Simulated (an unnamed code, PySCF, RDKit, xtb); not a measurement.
**C2HAlF−: from the formula to a structure**

Only the formula C2HAlF− is given (charge -1). Aim: find the structure of lowest free energy at 298.15 K, then its properties.

The funnel: GFN2-xTB relaxations, single points with a density functional, relaxations at PBE0-D3(BJ)/def2-SVPD, harmonic vibrations, and a last energy at a higher level. All values are calculated.

4 further runs of the same task are left out: 4 set aside as unsound or not needed.

### Step 1. Drawing up candidates

A program enumerates the bonding patterns with one Lewis structure each (two rings at most, one unusual centre or charged pair), with their diastereomers. O–O, O–halogen and N–halogen bonds and N–N–N chains are not drawn. That gives 17 candidates.

c056 F/[C-]=[CH]/[Al]; c148 F/[C-]=[CH]\[Al] (triplet); c223 F/C=[C-]/[Al] (triplet); c232 [F][Al]1[C-]=[CH]1; c238 F/C=[C-]/[Al]; c333 F/[C-]=[C-]\[AlH+]; c345 F/[C-]=[CH]/[Al] (triplet); c358 F/[C-]=[C-]/[AlH+]; c484 F/C=[C-]\[Al] (triplet); c502 F[C-]1[CH-][Al+]1; c512 F/C=[C-]\[Al]; c777 F/[C-]=[CH]\[Al]; c826 F[C]1=[C-][AlH]1; c869 [CH-]=[C](F)[Al] (triplet); c932 [C-]#[C][AlH][F]; c939 [CH-]=[C-][Al+][F]; c991 [CH-]=[C](F)[Al].

Candidates are built by distance geometry, with a force field where one applies, in up to four conformers (letters a to d). 10 starts with atoms placed at random are added, to find patterns that the rules miss.

### Step 2. First filter: tight binding

All 27 starts are relaxed the same way. One of them, c512a (enumerated, embedded by distance geometry and UFF), in full:

File start.xyz:

```xyz
5
c512a
C      0.454482    -0.736671    -1.103318
C     -0.255295    -0.863531     0.036483
Al    -1.624437    -2.213964     0.261532
F      0.203367    -1.526904    -2.229337
H      1.177042     0.076502    -1.169763
```

Command:

```
$ xtb start.xyz --gfn 2 --opt --chrg -1
```

What it wrote, shortened:

```text
* xtb version 6.7.1
[...]
          :  # basis functions                  23          :
[...]
          :  # electrons                        20          :
[...]
          :  Hamiltonian                  GFN2-xTB          :
[...]
          :  net charge                         -1          :
          :  unpaired electrons                  0          :
[...]
   *** convergence criteria satisfied after 15 iterations ***
[...]
   *** GEOMETRY OPTIMIZATION CONVERGED AFTER 68 ITERATIONS ***
[...]
   *** convergence criteria satisfied after 3 iterations ***
[...]
         ::                     SUMMARY                     ::
         :::::::::::::::::::::::::::::::::::::::::::::::::::::
         :: total energy             -10.722066427605 Eh    ::
         :: gradient norm              0.000861700230 Eh/a0 ::
         :: HOMO-LUMO gap              2.085871392226 eV    ::
         ::.................................................::
         :: SCC energy               -10.850092019254 Eh    ::
         :: -> isotropic ES            0.148920663958 Eh    ::
         :: -> anisotropic ES          0.009976675252 Eh    ::
         :: -> anisotropic XC          0.007585744908 Eh    ::
         :: -> dispersion             -0.002642314561 Eh    ::
         :: repulsion energy           0.128025591649 Eh    ::
         :: add. restraining           0.000000000000 Eh    ::
         :: total charge              -1.000000000000 e     ::
         :::::::::::::::::::::::::::::::::::::::::::::::::::::
[...]
        10        2.0000           -0.0420774              -1.1450 (HOMO)
        11                          0.0345769               0.9409 (LUMO)
[...]
     #   Z          covCN         q      C6AA      α(0)
     1   6          1.911    -0.178    36.246     9.723
     2   6          1.799    -0.239    38.336    10.006
     3  13          1.492    -0.073   227.131    37.248
     4   9          0.670    -0.421    13.815     4.388
     5   1          0.927    -0.088     5.172     3.556
[...]
     #   Z sym  total        # sym  WBO       # sym  WBO       # sym  WBO
 ---------------------------------------------------------------------------
     1   6      3.944 --     2      2.799     5      0.956     3      0.186
     2   6      3.641 --     1      2.799     3      0.815
     3  13      2.052 --     4      1.035     2      0.815     1      0.186
     4   9      1.046 --     3      1.035
     5   1      0.992 --     1      0.956
 ---------------------------------------------------------------------------
[...]
molecular dipole:
                 x           y           z       tot (Debye)
 q only:        0.678       2.875       2.420
   full:        1.045       3.297       2.418      10.727
molecular quadrupole (traceless):
[...]
          | TOTAL ENERGY              -10.722066427605 Eh   |
          | GRADIENT NORM               0.000861700230 Eh/α |
          | HOMO-LUMO GAP               2.085871392226 eV   |
           -------------------------------------------------
[...]
```

### Step 3. The minima found

27 of the 27 relaxations converged; 14 ended on a minimum already found. 13 distinct structures remain:

| label | start | SMILES after | spin | energy (kcal/mol) | note |
| --- | --- | --- | --- | --- | --- |
| c024 | random and drawn | [C-]#[C][AlH][F] | singlet | 0.0 |  |
| c282 | random | [F][AlH]1[C][C]1 ‡ | singlet | 4.3 |  |
| c777a | drawn and random | [CH][C][Al][F] ‡ | singlet | 11.7 | bonds changed |
| c939a | drawn | [CH][C][Al][F] ‡ | singlet | 16.1 |  |
| c358a | drawn and random | [F][C][C][AlH] ‡ | singlet | 70.6 | loosely bound |
| c056a | drawn | F[C-]1[CH-][Al+]1 | singlet | 71.1 | bonds changed |
| c991a | drawn | [CH-]=[C](F)[Al] | singlet | 103.2 |  |
| c484a | drawn | F/C=[C-]\[Al] | triplet | 126.9 |  |
| c223a | drawn | F/C=[C-]/[Al] | triplet | 128.4 |  |
| c148a | drawn | F/[C-]=[CH]\[Al] | triplet | 135.4 |  |
| c345a | drawn | F[C-]1[CH-][Al+]1 | triplet | 135.5 | bonds changed |
| c922 | random | [C][Al]([CH])[F] ‡ | singlet | 137.8 |  |
| c869a | drawn | [CH-]=[C](F)[Al] | triplet | 139.1 |  |

‡ marks the bonded skeleton alone, with all bonds drawn single: no Lewis structure was assigned that passes a check against the bond lengths.

GFN2-xTB has no spin polarisation, so it can't rank spin states and is rough for open shells.

### Step 4. Second filter: single points

A choice of the minima (the low ones first, few conformers of a pattern, up to a cap) and the lowest that fell apart get a single point at r2SCAN-D4/def2-SVPD on the tight-binding geometry, and one at HF/STO-3G for comparison. The lowest singlets are also tried as triplets at the same geometry (label ending in t). The first, c024:

File input.yaml:

```yaml
crystal:
  periodic: [false, false, false]
  atoms:
    - symbol: C
      position_ang: [1.052058, 0.616127, -1.078629]
    - symbol: C
      position_ang: [2.156004, 0.445843, -1.628007]
    - symbol: Al
      position_ang: [-0.671884, 0.823982, -0.323603]
    - symbol: F
      position_ang: [-1.198251, 1.616358, 1.092559]
    - symbol: H
      position_ang: [-2.106577, 0.277601, -0.871320]
basis:
  gaussian: {orbitals: def2-SVPD}
total_charge: -1
hamiltonian: {xc: r2scan, dispersion: d4}
scf: {lower_state_search: "off"}
```

Command:

```
$ dft run input.yaml --threads 1 --pin off --max-ram 2610MiB --events-out events.jsonl --progress --plain --runs-dir runs
```

What it wrote, shortened:

```text
Warning: RAYON_NUM_THREADS=1 ignored (pool sized by the plan → 1); use --threads N
Functional definition: r2SCAN
  name "r2SCAN"
[...]
816 factors; their error is unknown
[...]
mean field -11395.78074830 eV, -418.7872181623 hartree, gradient 6.9e-6 eV, S^2 0.000000; 0 other end points of the search recorded, 0 dependent functions left out
reference -11395.78076298 eV, -418.7872187019 hartree; 18, 18 occupied and 77, 77 virtual orbitals, 816 factors
Total energy: -11395.80394365 eV, -418.7880705758 hartree
Checks for a lower state left out: stability, starts, cluster_reference, orbital_swaps, neighbouring_geometries, increment
```

It took 2.4 s on 1 thread of Arm Neoverse V1, shared host.

Relative energies in kcal/mol, each column from its lowest structure that stays in one piece:

```
 label              SMILES     spin  GFN2-xTB  HF/STO-3G  r2SCAN-D4/def2-SVPD
  c282  [F][AlH]1[C][C]1 ‡  singlet       4.3        3.5                  0.0
 c777a    [CH][C][Al][F] ‡  singlet      11.7       14.0                  4.0
  c024    [C-]#[C][AlH][F]  singlet       0.0        0.0                  6.6
 c939a    [CH][C][Al][F] ‡  singlet      16.1       79.9                 33.8
c777at    [CH][C][Al][F] ‡  triplet         –          –                 38.8
 c282t  [F][AlH]1[C][C]1 ‡  triplet         –          –                 65.0
 c024t    [C-]#[C][AlH][F]  triplet         –          –                 75.7
 c358a    [F][C][C][AlH] ‡  singlet      70.6      142.5                133.9
```

‡ marks the bonded skeleton alone, with all bonds drawn single: no Lewis structure was assigned that passes a check against the bond lengths.

### Step 5. Refinement at PBE0-D3(BJ)/def2-SVPD

3 candidates are relaxed at PBE0-D3(BJ)/def2-SVPD (chosen among the lowest in one piece). The first, c282:

File input.yaml:

```yaml
crystal:
  periodic: [false, false, false]
  atoms:
    - {symbol: C, position_ang: [-0.559458, 1.476304, 0.440913]}
    - {symbol: C, position_ang: [-1.334737, 0.570745, -0.096669]}
    - {symbol: Al, position_ang: [0.469177, -0.163835, 0.137639]}
    - {symbol: F, position_ang: [1.636814, -0.433891, -1.091880]}
    - {symbol: H, position_ang: [0.979114, -1.241253, 1.215487]}
basis:
  gaussian: {orbitals: def2-SVPD}
total_charge: -1
hamiltonian: {xc: pbe0, dispersion: d3bj}
scf: {lower_state_search: off}
relax: {f_tol: 0.003}
```

Command:

```
$ dft run input.yaml --threads 1 --pin off --max-ram 2610MiB --events-out events.jsonl --progress --plain --runs-dir runs
```

What it wrote, shortened:

```text
Warning: RAYON_NUM_THREADS=1 ignored (pool sized by the plan → 1); use --threads N
[...]
Functional definition: PBE0
  name "PBE0"
[...]
832 factors; their error is unknown
[...]
mean field -11390.78480014 eV, -418.6036204539 hartree, gradient 1.7e-6 eV, S^2 0.000000; 0 other end points of the search recorded, 0 dependent functions left out
[...]
reference -11390.78483731 eV, -418.6036218198 hartree; 18, 18 occupied and 77, 77 virtual orbitals, 832 factors
relax step   1: F+E_penalty+E_count = -11390.85645889 eV  Δ(F+E_penalty+E_count) = +0.000e0 eV  max|allowed force component| = 2.018e0 eV/Å  Δτ_max = 0.0000 Å  (15 SCF iters, accepted)
[...]
relax step   4: F+E_penalty+E_count = -11390.94097414 eV  Δ(F+E_penalty+E_count) = -2.270e-4 eV  max|allowed force component| = 2.055e-2 eV/Å  Δτ_max = 0.0050 Å  (22 SCF iters, accepted)
[...]
relax step   5: F+E_penalty+E_count = -11390.94099781 eV  Δ(F+E_penalty+E_count) = -2.367e-5 eV  max|allowed force component| = 2.619e-3 eV/Å  Δτ_max = 0.0016 Å  (15 SCF iters, accepted)
Total energy: -11390.94103509 eV, -418.6093619825 hartree
Atom 0 at    -0.553509     1.454055     0.422445 Å, force     0.000684    -0.000785    -0.000324 eV/Å
Atom 1 at    -1.304330     0.575267    -0.099083 Å, force     0.001041    -0.000425    -0.000001 eV/Å
Atom 2 at     0.490823    -0.191881     0.150885 Å, force    -0.002619     0.001508     0.000945 eV/Å
Atom 3 at     1.608534    -0.381641    -1.138787 Å, force     0.000607     0.000090    -0.000899 eV/Å
Atom 4 at     0.949392    -1.247730     1.270030 Å, force     0.000287    -0.000388     0.000279 eV/Å
Dipole moment:     0.544372    -0.413230    -0.087333 e Å
Checks for a lower state left out: stability, starts, cluster_reference, orbital_swaps, neighbouring_geometries, increment
```

Run time: 12 s. Hardware: 1 thread of Arm Neoverse V1, shared host.

Energy change by step (eV): 0.0000, -0.0822, -0.0843, -0.0845, -0.0845.

After the run. Bond lengths: C1–C2 1.268 Å, C1–Al3 1.968 Å, C2–Al3 1.968 Å, Al3–F4 1.717 Å, Al3–H5 1.605 Å. Angles: C1–C2–Al3 71.2°, C2–C1–Al3 71.2°, C1–Al3–C2 37.6°, C1–Al3–F4 122.8°, C2–Al3–F4 122.8°, C1–Al3–H5 127.3°, C2–Al3–H5 127.3°, F4–Al3–H5 105.4°.

### Step 6. Ranking at PBE0-D3(BJ)/def2-SVPD

| label | spin | r2SCAN-D4/def2-SVPD (kcal/mol) | PBE0-D3(BJ)/def2-SVPD, relaxed (kcal/mol) | time |
| --- | --- | --- | --- | --- |
| c777a | singlet | 4.0 | 0.0 | 21 s |
| c282 | singlet | 0.0 | 1.4 | 12 s |
| c024 | singlet | 6.6 | 6.9 | 17 s |

c777a: Bond lengths: C1–C2 1.231 Å, C1–Al3 2.061 Å, Al3–F4 1.759 Å, C2–H5 1.075 Å. Angles: C2–C1–Al3 168.3°, C1–Al3–F4 98.2°, C1–C2–H5 179.5°.

c282: Bond lengths: C1–C2 1.268 Å, C1–Al3 1.968 Å, C2–Al3 1.968 Å, Al3–F4 1.717 Å, Al3–H5 1.605 Å. Angles: C1–C2–Al3 71.2°, C2–C1–Al3 71.2°, C1–Al3–C2 37.6°, C1–Al3–F4 122.8°, C2–Al3–F4 122.8°, C1–Al3–H5 127.3°, C2–Al3–H5 127.3°, F4–Al3–H5 105.4°.

c024: Bond lengths: C1–C2 1.263 Å, C1–Al3 1.835 Å, Al3–F4 1.713 Å, Al3–H5 1.600 Å. Angles: C2–C1–Al3 173.8°, C1–Al3–F4 124.6°, C1–Al3–H5 128.8°, F4–Al3–H5 106.6°.

### Step 7. Harmonic analysis of the finalists

The lowest few in one piece go on as finalists. Harmonic vibrations at PBE0-D3(BJ)/def2-SVPD test each finalist and give the zero-point energy and the thermal terms. The first, c777a:

File input.yaml:

```yaml
crystal:
  periodic: [false, false, false]
  atoms:
    - {symbol: C, position_ang: [0.146933, -0.994095, -0.619069]}
    - {symbol: C, position_ang: [1.015175, -0.285158, -0.109488]}
    - {symbol: Al, position_ang: [-1.294469, -2.385024, -1.104530]}
    - {symbol: F, position_ang: [-1.646081, -1.825638, -2.734323]}
    - {symbol: H, position_ang: [1.773482, 0.338910, 0.327279]}
basis:
  gaussian:
    orbitals: def2-SVPD
total_charge: -1
hamiltonian:
  xc: pbe0
  dispersion: d3bj
scf:
  lower_state_search: off
phonons: {}
```

Command:

```
$ dft run input.yaml --threads 1 --pin off --max-ram 2610MiB --events-out events.jsonl --progress --plain --runs-dir runs
```

What it wrote, shortened:

```text
Warning: RAYON_NUM_THREADS=1 ignored (pool sized by the plan → 1); use --threads N
[... 2 set-up lines as earlier in the session ...]
[...]
832 factors; their error is unknown
[...]
mean field -11390.92910662 eV, -418.6089236193 hartree, gradient 1.2e-6 eV, S^2 0.000000; 0 other end points of the search recorded, 0 dependent functions left out
[...]
reference -11390.92913869 eV, -418.6089247979 hartree; 18, 18 occupied and 77, 77 virtual orbitals, 832 factors
[...]
832 factors; their error is unknown
mean field -11390.92893785 eV, -418.6089174170 hartree, gradient 2.8e-6 eV, S^2 0.000000; 0 other end points of the search recorded, 0 dependent functions left out
[...]
reference -11390.92896992 eV, -418.6089185957 hartree; 18, 18 occupied and 77, 77 virtual orbitals, 832 factors
[...]
832 factors; their error is unknown
[...]
mean field -11390.92907994 eV, -418.6089226388 hartree, gradient 2.2e-6 eV, S^2 0.000000; 0 other end points of the search recorded, 0 dependent functions left out
[...]
reference -11390.92911201 eV, -418.6089238171 hartree; 18, 18 occupied and 77, 77 virtual orbitals, 832 factors
Total energy: -11391.00284441 eV, -418.6116334331 hartree
Atom 0 at     0.146933    -0.994095    -0.619069 Å, force    -0.000997    -0.000710    -0.000537 eV/Å
Atom 1 at     1.015175    -0.285158    -0.109488 Å, force     0.001127     0.001013     0.000310 eV/Å
Atom 2 at    -1.294469    -2.385024    -1.104530 Å, force    -0.000056    -0.000186     0.000151 eV/Å
Atom 3 at    -1.646081    -1.825638    -2.734323 Å, force    -0.000038     0.000028    -0.000138 eV/Å
Atom 4 at     1.773482     0.338910     0.327279 Å, force    -0.000036    -0.000146     0.000214 eV/Å
Dipole moment:     0.512378     0.573004     0.040510 e Å
Vibrations: 120.76 148.34 301.24 433.84 609.82 647.74 662.33 2047.93 3439.17 cm⁻¹, zero-point energy 0.521426 eV
Checks for a lower state left out: stability, starts, cluster_reference, orbital_swaps, neighbouring_geometries, increment
```

Wall time 59 s (1 thread of Arm Neoverse V1, shared host).

### Step 8. Zero-point energy and free-energy terms

At 298.15 K and 1 atm, ideal gas, rigid rotor and harmonic oscillator:

```
label              SMILES     spin  point group  lowest mode (cm⁻¹)  zero-point (kcal/mol)  G − E (kcal/mol)
c777a    [CH][C][Al][F] ‡  singlet           Cs                 121                   12.0              -5.8
 c282  [F][AlH]1[C][C]1 ‡  singlet           Cs                 158                   10.1              -7.2
 c024    [C-]#[C][AlH][F]  singlet           Cs                 100                   10.0              -7.9
```

‡ marks the bonded skeleton alone, with all bonds drawn single: no Lewis structure was assigned that passes a check against the bond lengths.

### Step 9. Last filter: a higher level

Single points at CCSD(T)/def2-SVPD + MP2/def2-TZVPPD - MP2/def2-SVPD on the refined geometries decide the order.

c777a, CCSD(T)/def2-SVPD:

input.yaml: that of step 7 with these lines changed.

```diff
@@ -12,7 +12,4 @@
 total_charge: -1
-hamiltonian:
-  xc: pbe0
-  dispersion: d3bj
-scf:
-  lower_state_search: off
-phonons: {}
+correlation:
+  method: ccsd_t
+  frozen_orbitals: {Al: 5, F: 1, C: 1, H: 0}
```

Command:

```
$ dft run input.yaml --threads 1 --pin off --max-ram 2610MiB --events-out events.jsonl --progress --plain --runs-dir runs
```

What it wrote, shortened:

```text
Warning: RAYON_NUM_THREADS=1 ignored (pool sized by the plan → 1); use --threads N
Functional definition: HF
  name "HF"
[...]
920 factors; integrals over basis functions are off by at most 6.8e-4 eV
[...]
mean field -11360.41196836 eV, -417.4874394734 hartree, gradient 1.4e-6 eV, S^2 0.000000; 0 other end points of the search recorded, 0 dependent functions left out; unrestricted orbitals would lower it
8 core orbitals not correlated: weight in the atoms' cores, before any rotation towards them, 1.000 or more for the frozen orbitals, at most 0.000 for the correlated occupied ones
reference -11360.41196836 eV, -417.4874394734 hartree; 10, 10 occupied and 77, 77 virtual orbitals, 920 factors
second order -14.26311306 eV of doubles, -0.00000000 eV of singles
cycle   1  -14.22796084 eV  change    3.5e-2 eV  update   1.2e-1
[...]
cycle  11  -14.83366361 eV  change    2.0e-5 eV  update   1.2e-5
perturbative correction -0.58811464 eV, -0.0216128144 hartree
Total energy: -11375.83374661 eV, -418.0541793707 hartree
```

Wall time 8.4 s (1 thread of Arm Neoverse V1, shared host).

### Step 10. c777a at MP2/def2-TZVPPD

input.yaml: that of step 9 with these lines changed.

```diff
@@ -10,6 +10,6 @@
   gaussian:
-    orbitals: def2-SVPD
+    orbitals: def2-TZVPPD.json
+correlation:
+  method: mp2
+  frozen_orbitals: {Al: 5, F: 1, C: 1, H: 0}
 total_charge: -1
-correlation:
-  method: ccsd_t
-  frozen_orbitals: {Al: 5, F: 1, C: 1, H: 0}
```

The basis set def2-TZVPPD is read from a file made from the Basis Set Exchange's data (not shown).

Command:

```
$ dft run input.yaml --threads 1 --pin off --max-ram 2610MiB --events-out events.jsonl --progress --plain --runs-dir runs
```

What it wrote:

```text
Warning: RAYON_NUM_THREADS=1 ignored (pool sized by the plan → 1); use --threads N
[... 2 set-up lines as earlier in the session ...]
  exchange = exact_x
  correlation = 0
1079 factors; integrals over basis functions are off by at most 7.4e-4 eV
mean field evaluation 1: about -11366.7668 eV, gradient 1.9e1 eV
mean field evaluation 2: about -11366.8988 eV, gradient 1.9e1 eV
mean field evaluation 4: about -11368.2454 eV, gradient 2.9e0 eV
mean field evaluation 8: about -11368.2773 eV, gradient 2.5e-1 eV
mean field evaluation 16: about -11368.2777 eV, gradient 1.3e-6 eV
mean field -11368.27774103 eV, -417.7765012875 hartree, gradient 1.2e-6 eV, S^2 0.000000; 0 other end points of the search recorded, 0 dependent functions left out; unrestricted orbitals would lower it
8 core orbitals not correlated: weight in the atoms' cores, before any rotation towards them, 1.000 or more for the frozen orbitals, at most 0.000 for the correlated occupied ones
reference -11368.27774103 eV, -417.7765012875 hartree; 10, 10 occupied and 161, 161 virtual orbitals, 1079 factors
second order -17.25124557 eV of doubles, -0.00000000 eV of singles
Total energy: -11385.52898660 eV, -418.4104728690 hartree
```

Wall time 6 s (1 thread of Arm Neoverse V1, shared host).

### Step 11. c282 at CCSD(T)/def2-SVPD

File input.yaml:

```yaml
crystal:
  periodic: [false, false, false]
  atoms:
    - {symbol: C, position_ang: [-0.553509, 1.454055, 0.422445]}
    - {symbol: C, position_ang: [-1.304330, 0.575267, -0.099083]}
    - {symbol: Al, position_ang: [0.490823, -0.191881, 0.150885]}
    - {symbol: F, position_ang: [1.608534, -0.381641, -1.138787]}
    - {symbol: H, position_ang: [0.949392, -1.247730, 1.270030]}
basis:
  gaussian:
    orbitals: def2-SVPD
total_charge: -1
correlation:
  method: ccsd_t
  frozen_orbitals: {Al: 5, F: 1, C: 1, H: 0}
```

Command:

```
$ dft run input.yaml --threads 1 --pin off --max-ram 2610MiB --events-out events.jsonl --progress --plain --runs-dir runs
```

What it wrote, shortened:

```text
Warning: RAYON_NUM_THREADS=1 ignored (pool sized by the plan → 1); use --threads N
[... 2 set-up lines as earlier in the session ...]
[...]
918 factors; integrals over basis functions are off by at most 8.2e-4 eV
[...]
mean field -11360.40123458 eV, -417.4870450145 hartree, gradient 8.7e-6 eV, S^2 0.000000; 0 other end points of the search recorded, 0 dependent functions left out
8 core orbitals not correlated: weight in the atoms' cores, before any rotation towards them, 1.000 or more for the frozen orbitals, at most 0.000 for the correlated occupied ones
reference -11360.40123458 eV, -417.4870450145 hartree; 10, 10 occupied and 77, 77 virtual orbitals, 918 factors
second order -14.37314576 eV of doubles, -0.00000000 eV of singles
cycle   1  -14.23548698 eV  change    1.4e-1 eV  update   1.1e-1
[...]
cycle  10  -14.79495105 eV  change    2.9e-6 eV  update   1.7e-5
perturbative correction -0.61257706 eV, -0.0225117919 hartree
Total energy: -11375.80876270 eV, -418.0532612290 hartree
```

Run time: 7.8 s. Hardware: 1 thread of Arm Neoverse V1, shared host.

For c777a the log finds that unrestricted Hartree-Fock orbitals lie lower, a sign to watch the closed-shell reference there.

(Part 1 of 2 ends here.)
